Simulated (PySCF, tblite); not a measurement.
# C₅H₁₀GeSi: geometry, infrared bands and NMR shifts

Wanted: the infrared bands and NMR shifts of C₅H₁₀GeSi (`C#[C][GeH2][Si@@H]1C[C@H]1C`), by calculation.

The runs use tblite 0.8.0 and PySCF 2.14.0, with density-fitted response routines of our own; the level of theory stands in each step. All values are computed, except where a source is named. Atoms are numbered from 0 throughout.

## (1) Starting geometry

17 atoms, charge 0, multiplicity 1; geometry from: force field or distance geometry start.

Bonds of the start (Å): C0–C1 1.22, C1–Ge2 1.89, Ge2–Si3 2.31, Si3–C4 1.87, C4–C5 1.51, C5–C6 1.51, C5–Si3 1.86, C0–H7 1.07, Ge2–H8 1.55, Ge2–H9 1.56, Si3–H10 1.47, C4–H11 1.10, C4–H12 1.12, C5–H13 1.12, C6–H14 1.10, C6–H15 1.11, C6–H16 1.10.

## (2) Geometry optimisation with GFN2-xTB

Job settings and geometry (Å):

```
{"job": {"kind": "relax", "xc": "GFN2-xTB", "basis": "xTB"}, "charge": 0, "multiplicity": 1}
C      4.385800     0.348200    -1.289800
C      3.428300     0.410700    -0.536300
Ge     1.971300     0.520600     0.660100
Si     0.004100    -0.161000    -0.333800
C     -1.426500     0.983500     0.025100
C     -1.539200    -0.372300     0.677500
C     -2.629800    -1.233700     0.090100
H      5.219800     0.323400    -1.965900
H      2.342100    -0.314700     1.907900
H      1.781400     1.981900     1.161800
H      0.014300    -0.709700    -1.696400
H     -1.224900     1.831300     0.688600
H     -2.172700     1.167200    -0.790200
H     -1.461800    -0.433500     1.788500
H     -2.745700    -1.008300    -0.975300
H     -2.384100    -2.308500     0.255400
H     -3.569500    -1.013200     0.621400
```

Launch:

```
OMP_NUM_THREADS=1 python probes_run.py task.json out
```

The driver reads the jobs from task.json and runs them one after another.

Log:

```text
step      E/eV     max force
  0    -525.54129    1.783
  1    -525.60343    3.357
  2    -525.64161    2.062
  3    -525.68809    0.662
  4    -525.70737    0.322
  5    -525.72617    0.403
  6    -525.73460    0.235
  7    -525.74270    0.173
  8    -525.74822    0.209
  9    -525.75347    0.188
 10    -525.75815    0.148
 11    -525.76192    0.148
 12    -525.76429    0.120
 13    -525.76599    0.114
 14    -525.76787    0.097
 15    -525.77003    0.108
 16    -525.77171    0.087
 17    -525.77266    0.071
 18    -525.77336    0.062
 19    -525.77418    0.074
 20    -525.77518    0.104
 21    -525.77614    0.097
 22    -525.77688    0.069
 23    -525.77750    0.063
 24    -525.77821    0.077
 25    -525.77912    0.080
 26    -525.78018    0.084
 27    -525.78120    0.077
 28    -525.78207    0.060
 29    -525.78283    0.066
 30    -525.78359    0.058
 31    -525.78438    0.087
 32    -525.78508    0.078
 33    -525.78556    0.049
 34    -525.78588    0.050
 35    -525.78622    0.052
 36    -525.78670    0.085
 37    -525.78732    0.092
 38    -525.78787    0.061
 39    -525.78822    0.036
 40    -525.78845    0.036
 41    -525.78870    0.047
 42    -525.78900    0.051
 43    -525.78926    0.037
 44    -525.78944    0.035
 45    -525.78958    0.032
 46    -525.78973    0.036
 47    -525.78986    0.034
 48    -525.78997    0.023
 49    -525.79008    0.029
 50    -525.79022    0.032
 51    -525.79039    0.032
 52    -525.79053    0.028
 53    -525.79062    0.021
 54    -525.79069    0.023
 55    -525.79076    0.022
 56    -525.79083    0.026
 57    -525.79090    0.022
 58    -525.79093    0.012
 59    -525.79096    0.013
 60    -525.79099    0.017
 61    -525.79101    0.020
 62    -525.79103    0.015
 63    -525.79104    0.006
```

Relaxation path: (not every step is listed)

| step | energy from step 0 (eV) | largest force (eV/Å) |
| --- | --- | --- |
| 0 | 0.0000 | 1.7827 |
| 1 | -0.0621 | 3.3571 |
| 2 | -0.1003 | 2.0620 |
| 3 | -0.1468 | 0.6616 |
| 4 | -0.1661 | 0.3215 |
| 5 | -0.1849 | 0.4028 |
| 6 | -0.1933 | 0.2346 |
| 7 | -0.2014 | 0.1731 |
| 8 | -0.2069 | 0.2093 |
| 13 | -0.2247 | 0.1144 |
| 18 | -0.2321 | 0.0620 |
| 23 | -0.2362 | 0.0632 |
| 28 | -0.2408 | 0.0603 |
| 33 | -0.2443 | 0.0487 |
| 38 | -0.2466 | 0.0608 |
| 43 | -0.2480 | 0.0370 |
| 48 | -0.2487 | 0.0230 |
| 53 | -0.2493 | 0.0209 |
| 58 | -0.2496 | 0.0118 |
| 59 | -0.2497 | 0.0135 |
| 60 | -0.2497 | 0.0169 |
| 61 | -0.2497 | 0.0204 |
| 62 | -0.2497 | 0.0151 |
| 63 | -0.2497 | 0.0062 |

Close pairs (by a distance rule), those that changed most:

| bond | before (Å) | after (Å) | change (Å) |
| --- | --- | --- | --- |
| Ge2–H9 | 1.557 | 1.508 | -0.049 |
| C4–H12 | 1.120 | 1.081 | -0.040 |
| Ge2–H8 | 1.547 | 1.509 | -0.038 |
| Si3–C5 | 1.857 | 1.894 | +0.037 |
| C5–H13 | 1.115 | 1.086 | -0.029 |
| C6–H15 | 1.115 | 1.089 | -0.026 |
| C0–H7 | 1.074 | 1.053 | -0.021 |
| Si3–C4 | 1.867 | 1.887 | +0.020 |

The final coordinates are the input of the step that follows.

## (3) Vibrational analysis with GFN2-xTB

Job settings and geometry (Å):

```
{"job": {"kind": "ir", "xc": "GFN2-xTB", "basis": "xTB"}, "charge": 0, "multiplicity": 1}
C      4.380101     0.331653    -1.280367
C      3.462475     0.406307    -0.505736
Ge     1.991804     0.520157     0.687277
Si     0.005020     0.011804    -0.407529
C     -1.520863     1.044270     0.000912
C     -1.545561    -0.354497     0.616141
C     -2.615036    -1.297164     0.129641
H      5.188395     0.267717    -1.952645
H      2.362907    -0.386707     1.834614
H      2.072412     1.910921     1.264618
H      0.057308    -0.563489    -1.748072
H     -1.455768     1.871862     0.695187
H     -2.265477     1.223045    -0.761664
H     -1.452460    -0.365663     1.698555
H     -2.671025    -1.283238    -0.956379
H     -2.411617    -2.317702     0.449511
H     -3.589614    -1.007245     0.524949
```

Log:

```text
mode    cm-1     km/mol
  1      15.8      0.06
  2      52.7      0.84
  3      88.2      0.97
  4     113.3      2.09
  5     196.2      0.44
  6     200.8      1.02
  7     212.6      0.24
  8     246.4     11.76
  9     349.5     51.27
 10     367.0      3.30
 11     379.1      1.67
 12     463.2     29.56
 13     514.9     69.27
 14     578.3    378.05
 15     624.0      2.86
 16     655.6     28.34
 17     665.3      7.16
 18     685.2     53.26
 19     692.7    251.76
 20     724.3     11.99
 21     734.8     24.56
 22     853.3    242.82
 23     905.6     15.85
 24     935.2     25.30
 25     968.8      6.30
 26    1027.4      8.60
 27    1097.6     23.85
 28    1147.4      4.13
 29    1173.4      8.80
 30    1318.2      0.74
 31    1414.3      1.57
 32    1439.7      1.35
 33    1502.2      0.71
 34    1504.8      2.88
 35    1901.9    321.47
 36    1955.2    493.76
 37    2182.8     10.16
 38    2268.0    322.26
 39    2984.5     48.13
 40    2992.7     29.44
 41    3017.8     43.90
 42    3031.9     28.20
 43    3044.1     26.06
 44    3069.8     36.05
 45    3341.5      0.53
```

Which atoms move in the most intense modes:

```csv
cm⁻¹,km/mol,atoms
515,69.3,"C0 37 %, C1 31 %, Ge2 26 %"
578,378.1,H10 73 %
685,53.3,"H7 68 %, H9 12 %, C0 12 %"
693,251.8,"H7 28 %, H8 28 %, H9 18 %"
853,242.8,"H9 49 %, H8 49 %"
1902,321.5,"H8 54 %, H9 45 %"
1955,493.8,"H9 54 %, H8 44 %"
2268,322.3,H10 97 %
```

## (4) Nuclear shieldings: PBE0/pcSseg-1

Settings changed since step 3:

```diff
@@ -1,2 +1,2 @@
-{"job": {"kind": "ir", "xc": "GFN2-xTB", "basis": "xTB"}, "charge": 0, "multiplicity": 1}
+{"job": {"kind": "nmr", "xc": "PBE0", "basis": "pcSseg-1"}, "charge": 0, "multiplicity": 1}
 C      4.380101     0.331653    -1.280367
```

Method: GIAO PBE0/pcSseg-1 NMR shielding, non-relativistic, gas phase.

Log:

```text
coarse grid: 64448 points
cycle   1  E = -2561.9466615342  dE =  6.429e-02  |g| = 9.935e-01  |ddm| = 3.973e+00
cycle   2  E = -2561.8545239361  dE =  9.214e-02  |g| = 1.122e+00  |ddm| = 1.591e+00
cycle   3  E = -2562.0528930645  dE = -1.984e-01  |g| = 1.667e-01  |ddm| = 1.142e+00
cycle   4  E = -2562.0596856114  dE = -6.793e-03  |g| = 7.553e-02  |ddm| = 2.771e-01
cycle   5  E = -2562.0609032983  dE = -1.218e-03  |g| = 2.571e-02  |ddm| = 7.434e-02
cycle   6  E = -2562.0610528339  dE = -1.495e-04  |g| = 7.707e-03  |ddm| = 2.079e-02
cycle   7  E = -2562.0610674548  dE = -1.462e-05  |g| = 1.168e-03  |ddm| = 8.017e-03
cycle   8  E = -2562.0610678732  dE = -4.183e-07  |g| = 2.155e-04  |ddm| = 2.199e-03
final grid: 134728 points
cycle   9  E = -2562.0610478783  dE = -3.410e-08  |g| = 2.665e-04  |ddm| = 1.940e-03
cycle  10  E = -2562.0610478492  dE =  2.911e-08  |g| = 4.311e-04  |ddm| = 6.250e-04
cycle  11  E = -2562.0610478953  dE = -4.613e-08  |g| = 9.443e-05  |ddm| = 3.877e-04
cycle  12  E = -2562.0610478975  dE = -2.195e-09  |g| = 1.738e-05  |ddm| = 7.924e-05
cycle  13  E = -2562.0610478976  dE = -6.958e-11  |g| = 4.072e-06  |ddm| = 1.649e-05
converged SCF energy = -2562.0610478976

GIAO shielding tensors (ppm)
atom      isotropic    diamagn.    paramagn.     s11        s22        s33       span
  0 C       82.087     259.644    -177.557     -4.123     -3.590    253.973    258.096
  1 C      102.297     267.839    -165.541      5.940      7.381    293.571    287.632
  2 Ge    1621.304    2755.691   -1134.387   1588.998   1591.512   1683.401     94.404
  3 Si     496.539     882.359    -385.820    371.927    411.177    706.513    334.586
  4 C      179.138     256.262     -77.124    152.369    179.223    205.822     53.452
  5 C      176.055     256.837     -80.781    149.949    171.180    207.036     57.086
  6 C      165.442     243.334     -77.892    150.713    157.435    188.179     37.466
  7 H       29.920      33.193      -3.273     24.480     24.546     40.734     16.253
  8 H       27.535      28.379      -0.844     20.158     23.087     39.360     19.201
  9 H       27.685      28.325      -0.640     20.459     23.118     39.477     19.018
 10 H       29.352      30.008      -0.656     22.624     27.633     37.798     15.174
 11 H       30.952      32.266      -1.314     25.629     27.186     40.040     14.411
 12 H       31.321      32.190      -0.869     26.210     27.721     40.032     13.823
 13 H       30.760      33.214      -2.454     24.442     29.189     38.649     14.207
 14 H       31.235      29.347       1.888     26.299     29.687     37.720     11.421
 15 H       29.874      28.322       1.552     24.381     27.598     37.644     13.263
 16 H       29.886      27.051       2.835     24.682     27.087     37.890     13.208
```

Run time: 1.8 min. Hardware: 1 thread of Intel Xeon at 2.50GHz, shared host; peak memory 1 GiB.

The references, computed at this level on geometries of the same kind, shield at (ppm): 1H TMS 31.72, 13C TMS 186.9, 29Si TMS 349.2, 73Ge GeMe4 1331. Their shielding less the atom's gives the shift. The references are single molecules in the gas phase. Atoms listed in one row are averaged.

| atoms | environment | σ (ppm) | δ (ppm) |
| --- | --- | --- | --- |
| C0 | terminal alkyne carbon | 82.1 | 104.8 |
| C1 | alkyne carbon | 102.3 | 84.6 |
| C6 | methyl carbon | 165.4 | 21.5 |
| C5 | three-membered-ring carbon | 176.1 | 10.9 |
| C4 | three-membered-ring carbon | 179.1 | 7.8 |
| H8 | hydrogen on a germanium bonded to C, Si | 27.54 | 4.18 |
| H9 | hydrogen on a germanium bonded to C, Si | 27.68 | 4.03 |
| H10 | hydrogen on a silicon bonded to 2 C, Ge, in a 3-membered ring | 29.35 | 2.37 |
| H7 | hydrogen on a terminal alkyne carbon | 29.92 | 1.80 |
| H14, H15, H16 | hydrogen on a methyl carbon | 30.33 | 1.39 |
| H13 | hydrogen on a three-membered-ring carbon | 30.76 | 0.96 |
| H11 | hydrogen on a three-membered-ring carbon | 30.95 | 0.77 |
| H12 | hydrogen on a three-membered-ring carbon | 31.32 | 0.40 |
| Ge2 | germanium bonded to C, Si, 2 H | 1621 | -290 |
| Si3 | silicon bonded to 2 C, Ge, H, in a 3-membered ring | 496.5 | -147.4 |

Charges from the same density, by scheme (e):

| atoms | Mulliken | IAO | Hirshfeld | ESP fit |
| --- | --- | --- | --- | --- |
| C0 | -0.31 | -0.21 | -0.10 | -0.37 |
| C1 | -0.14 | -0.29 | -0.16 | -0.11 |
| Ge2 | 0.16 | 0.39 | 0.27 | 0.33 |
| Si3 | 0.55 | 0.47 | 0.23 | -0.03 |
| C4 | -0.41 | -0.51 | -0.17 | -0.46 |
| C5 | -0.50 | -0.32 | -0.10 | 0.08 |
| C6 | -0.19 | -0.41 | -0.12 | -0.53 |

Mayer bond orders: C0–C1 2.69, C1–Ge2 0.77, Ge2–Si3 0.93, Si3–C4 0.94, C4–C5 0.88, C5–C6 1.05, C5–Si3 0.91.

Ring of atoms Si3, C4, C5: NICS(0) -30.5, NICS(1) -8.8, NICS(1)zz -17.5 ppm (means of both faces).

In rings of three or four atoms NICS is ruled by the nearby σ bonds, so it says little on aromaticity.

The fields below are evaluated on a grid from the run's orbitals.

Frontier orbitals at PBE0/pcSseg-1, with the share of their density that lies nearest to each atom:

```csv
orbital,energy (eV),lies on
HOMO,-6.83,Si3 31 %; C5 24 %; C4 16 %
LUMO,-0.44,"Si3 24 %; Ge2 13 %; H8, H10 about 9 % each"
```

ELF in a plane through or near 6 of the atoms.

Values, 10 rows by 14 columns:
```
0.00 0.00 0.00 0.00 0.00 0.00 0.00 0.00 0.00 0.00 0.00 0.00 0.00 0.00
0.00 0.00 0.00 0.00 0.02 0.22 0.00 0.00 0.00 0.00 0.00 0.00 0.00 0.00
0.00 0.00 0.00 0.00 0.93 1.00 0.28 0.00 0.02 0.00 0.00 0.00 0.00 0.00
0.00 0.00 0.00 0.02 0.39 0.89 0.25 0.02 0.12 0.05 0.00 0.00 0.00 0.00
0.00 0.00 0.16 0.50 0.61 0.29 0.80 0.21 0.77 0.26 0.39 0.01 0.00 0.00
0.00 0.00 0.38 0.81 0.37 0.36 0.51 0.56 0.53 0.53 0.98 0.24 0.00 0.00
0.00 0.05 0.99 0.15 0.68 0.03 0.71 0.78 0.04 0.99 0.29 0.01 0.00 0.00
0.00 0.00 0.93 0.34 0.27 0.00 0.92 0.97 0.01 0.98 0.31 0.00 0.00 0.00
0.00 0.00 0.00 0.00 0.00 0.00 0.04 0.08 0.00 0.01 0.00 0.00 0.00 0.00
0.00 0.00 0.00 0.00 0.00 0.00 0.00 0.00 0.00 0.00 0.00 0.00 0.00 0.00
```
The map spans 15.9 Å across and 9.5 Å up, centred on the molecule. Atoms in the plane (x, y in Å): C0 (-4.5, -0.9), C1 (-3.5, -0.2), Si3 (-0.1, -0.3), H7 (-5.4, -1.4), H9 (-2.2, 2.1), H14 (2.7, -1.5).

log10 of the density (e/Å³) in the same plane.

Ten even steps from ' ' (-4.0) to '@' (1.5):
```
                                                        
                  ....                                  
              ..::::::::..                              
              ::--====--::..........                    
            ..--==++**++--::::----::..                  
            ..--++**##++==----====--::..                
        ..::--==++**##**++====++++++==--....            
      ..::--====++**##**++++++++****==----::..          
      ::--==++++****%%##****++**##**++====--::          
    ..--==++**####********##########******==::..        
    ..--++**##%%##********@@@@**####******++--..        
    ::==**##@@##**++++++**####**++**####**==::..        
    ::==**####****++====******++++**####++--::          
    ::==**##**++++==--==++****++==++##**++--..          
    ..--==++====----::--==++++==--==++++--::            
      ::--------::::..::--====--::--==--::..            
        ..........    ..::::::::....::....              
                        ........                        
                                                        
                                                        
```
The map spans 15.9 Å across and 9.5 Å up, centred on the molecule. Atoms in the plane (x, y in Å): C0 (-4.5, -0.9), C1 (-3.5, -0.2), Si3 (-0.1, -0.3), H7 (-5.4, -1.4), H9 (-2.2, 2.1), H14 (2.7, -1.5).

On the surface of density 0.002 e/bohr³ the electrostatic potential runs from -0.88 V near C1 to 1.31 V near H7.

## (5) Outcome

| quantity | value |
| --- | --- |
| strongest single infrared mode (GFN2-xTB) | 1955 cm⁻¹, 494 km/mol |
| zero-point energy (GFN2-xTB) | 76.7 kcal/mol |
| 13C shifts against TMS (PBE0/pcSseg-1) | 104.8, 84.6, 21.5, 10.9, 7.8 ppm |
| 1H shifts against TMS (PBE0/pcSseg-1, means over atoms taken as alike) | 4.18, 4.03, 2.37, 1.80, 1.39, 0.96, 0.77, 0.40 ppm |
| 73Ge shifts against GeMe4 (PBE0/pcSseg-1) | -290 ppm |
| 29Si shifts against TMS (PBE0/pcSseg-1) | -147.4 ppm |
| surface potential, least and greatest | -0.88 V and 1.31 V |

In words: The optimisation took 63 steps and gained 0.250 eV; among the close pairs (by a distance rule), Ge2–H9 changed most, from 1.557 to 1.508 Å. No mode is imaginary among the 45: a minimum at this level. The strongest single mode, at 1955 cm⁻¹, moves mainly H9 and H8. Unscaled tight-binding wavenumbers are off by several per cent, some by more. Its intensities can rank the bands wrongly. At PBE0/pcSseg-1: Shielding is most anisotropic at Si3 (span 335 ppm, paramagnetic term -386 ppm). By nearest atom (PBE0/pcSseg-1), the HOMO sits on Si3 31 %; C5 24 % and the LUMO on Si3 24 %; Ge2 13 %. Spin-orbit coupling is left out, which matters for shieldings and couplings at and beside the heavy atoms.
